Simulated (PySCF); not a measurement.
# QCISD(T)/LANL2DZ (core potential) run of GaH3 (SMILES [H][Ga]([H])[H])

What is the energy change on altering one bond length of GaH3 at QCISD(T)/LANL2DZ (core potential)? Input form: a Python script.

The results are computed with PySCF 2.14.0.

9 further runs of the same task are left out: 9 set aside as unsound or not needed.

## Step 1: Starting point

GaH3: 4 atoms, total charge 0, spin state singlet. As SMILES, `[H][Ga]([H])[H]`. Geometry: a GFN2-xTB relaxation, a rough one for these elements and not checked as a minimum.

Bond lengths: Ga1–H2 1.567 Å, Ga1–H3 1.567 Å, Ga1–H4 1.566 Å. Angles: H2–Ga1–H3 120.0°, H2–Ga1–H4 120.0°, H3–Ga1–H4 120.0°.

## Step 2: The energy at QCISD(T)/LANL2DZ (core potential)

job.py

```python
# GaH3
from pyscf import gto, scf, cc

system = gto.M(
    atom='''
Ga    -0.000302     0.000113     0.002419
H      2.959481    -0.055067     0.025266
H     -1.432072     2.590833    -0.035187
H     -1.527107    -2.535880     0.007502
''',
    ecp={'Ga': 'lanl2dz'},
    verbose=3,
    charge=0,
    spin=0,
    basis='lanl2dz',
    unit='bohr',
    max_memory=1860,
)

mf = scf.RHF(system)
mf.conv_tol = 1e-10
mf.kernel()
if not mf.converged:
    mf = mf.newton().run(mf.mo_coeff, mf.mo_occ)

mycc = cc.QCISD(mf)
mycc.kernel()
e_t = mycc.qcisd_t()
e_final = mycc.e_tot + e_t
print('E = %.10f Eh' % e_final)
```

Launch:

```sh
$ OMP_NUM_THREADS=1 python job.py
```

What it wrote:

```text
converged SCF energy = -3.67031302761966
E(QCISD) = -3.727033836674867  E_corr = -0.05672080905521097
QCISD(T) correction = -0.000594421417460915
E = -3.7276282581 Eh
```

It took 0.81 s on 1 thread of Arm Neoverse V1, shared host; peak memory 0.12 GiB.

## Step 3: The distorted shape

input.py

```python
from pyscf import gto, cc

mol = gto.M(
    atom=[
    ('Ga', (1.454137, 2.415620, -0.003562)),
    ('H', (3.020387, 2.386420, 0.008528)),
    ('H', (0.696477, 3.786570, -0.023462)),
    ('H', (-0.808110, -1.341930, 0.003970)),
],
    basis='lanl2dz',
    verbose=3,
    charge=0,
    spin=0,
    ecp={'Ga': 'lanl2dz'},
    max_memory=1860,
)

mf = mol.RHF()
mf.conv_tol = 1e-10
mf.kernel()
if not mf.converged:
    mf = mf.newton().run(mf.mo_coeff, mf.mo_occ)

mycc = cc.QCISD(mf)
mycc.kernel()
e_t = mycc.qcisd_t()
e_tot = mycc.e_tot + e_t
print(f'total energy: {e_tot:.8f} hartree')
```

Launch:

```sh
$ OMP_NUM_THREADS=1 python input.py
```

What it wrote:

```text
converged SCF energy = -3.43409974919412
E(QCISD) = -3.605854775673492  E_corr = -0.171755026479371
QCISD(T) correction = -0.00719520191328644
total energy: -3.61304998 hartree
```

Run time: 0.89 s. Hardware: 1 thread of Arm Neoverse V1, shared host; peak memory 0.12 GiB.

## Step 4: What came out

At QCISD(T)/LANL2DZ (core potential):

| quantity | value |
| --- | --- |
| first shape: total energy | -3.72763 Eh |
| first shape: dipole moment (Hartree–Fock density) | 0.01 D |
| first shape: HOMO energy (Hartree–Fock orbitals) | -11.71 eV |
| first shape: LUMO energy (Hartree–Fock orbitals) | 0.78 eV |
| first shape: HOMO–LUMO gap (Hartree–Fock orbitals) | 12.49 eV |
| first shape: correlation energy | -57.3 mEh |
| first shape: (T) correction | -0.59 mEh |
| first shape: T1 diagnostic | 0.009 |
| distorted shape: total energy | -3.61305 Eh |
| distorted shape: dipole moment (Hartree–Fock density) | 3.78 D |
| distorted shape: HOMO energy (Hartree–Fock orbitals) | -6.33 eV |
| distorted shape: LUMO energy (Hartree–Fock orbitals) | -1.84 eV |
| distorted shape: HOMO–LUMO gap (Hartree–Fock orbitals) | 4.48 eV |
| distorted shape: correlation energy | -179.0 mEh |
| distorted shape: (T) correction | -7.20 mEh |
| distorted shape: T1 diagnostic | 0.090 |
| energy change with the Ga1–H4 bond stretched from 1.566 to 4.386 Å | 3.118 eV |

One bond (distorted shape) is far stretched, which a spin-restricted single reference describes badly; perturbation theory on it can break down and give far too much correlation. With the Ga1–H4 bond stretched from 1.566 to 4.386 Å the energy rises by 3.12 eV (301 kJ/mol). The first shape isn't relaxed at this level, so the change isn't measured from a minimum. A restricted reference can't describe the breaking bond well at this length. Mulliken charges (first shape) of the mean-field density run from -0.19 on H2 to +0.58 on Ga1; they depend strongly on the basis. The triples (first shape) make up 1.0 % of the correlation energy. The T1 diagnostic (distorted shape) of 0.090 is above the customary mark for such species, so a single reference may not serve. Mulliken charges (distorted shape) of the mean-field density run from -0.19 on H4 to +0.43 on Ga1; they depend strongly on the basis.
